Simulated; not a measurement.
# NiSe2: a single-point run

Aim: a sound single-point run of NiSe2. The structure is shown as the input types it. The cell is built on a prototype (fluorite) and needn't be the phase found in nature.

Method: density functional or hybrid calculation with the settings of its input, plane waves (as first typed).

3 further runs of the same task are left out: 3 that didn't finish.

**1. The system as given**

The structure is cubic, space group Fm-3m (No. 225). The conventional cell has a = 6.006 Å, b = 6.006 Å, c = 6.006 Å, α = 90.00°, β = 90.00°, γ = 90.00°. Ni (site symmetry m-3m) has 8 Se at 2.60 Å as nearest neighbours. Se (site symmetry -43m) has 4 Ni at 2.60 Å as nearest neighbours.

The input asks for a charge of -0.05 e on the cell.

As a file:

```cif
data_structure
_symmetry_space_group_name_H-M 'P 1'
_symmetry_Int_Tables_number 1
_cell_length_a 4.2466
_cell_length_b 4.2466
_cell_length_c 4.2466
_cell_angle_alpha 60.000
_cell_angle_beta 60.000
_cell_angle_gamma 60.000
_cell_volume 54.15
loop_
_atom_site_label
_atom_site_type_symbol
_atom_site_fract_x
_atom_site_fract_y
_atom_site_fract_z
_atom_site_occupancy
Ni1 Ni 0.00000 0.00000 0.00000 1
Se1 Se 0.25000 0.25000 0.25000 1
Se2 Se 0.75000 0.75000 0.75000 1
```

**2. The calculation**

The input, input.yaml:

```yaml
crystal:
  lattice:
    - [0.0, 3.0028279688, 3.0028279688]
    - [3.0028279688, 0.0, 3.0028279688]
    - [3.0028279688, 3.0028279688, 0.0]
  atoms:
    - { symbol: Ni, position: [0.0, 0.0, 0.0] }
    - { symbol: Se, position: [0.25, 0.25, 0.25] }
    - { symbol: Se, position: [0.75, 0.75, 0.75] }
kpoints:
  mp_grid: { grid: [6, 6, 6] }
hamiltonian:
  xc: pbe
scf:
  occupations: { method: fermi_dirac, width: 0.02 }
  n_extra_bands: 4
  max_iter: 90
output:
  forces: true
  stress: true
  eigenvalues: true
total_charge: -0.05
```

Command:

```sh
$ dft run input.yaml --threads 4 --pin off --max-ram 3686MiB --backend cpu --events-out ev --progress --plain --runs-dir out
```

**Question.** How will this run end, and is anything wrong with its input?

This run ends as converged. That alone doesn't make the input a sound one.

The suspect setting: total_charge is -0.05. With this charge the calculation describes a differently charged system.

The test: delete total_charge (the default then holds).

Of two timed runs behind this (inputs of 3 atoms), the shorter took 4.5 s of wall time and the longer 4.8 s, on 4 threads (processor not recorded). Of these: PBE single point, 4.5 s. The program was a development build.
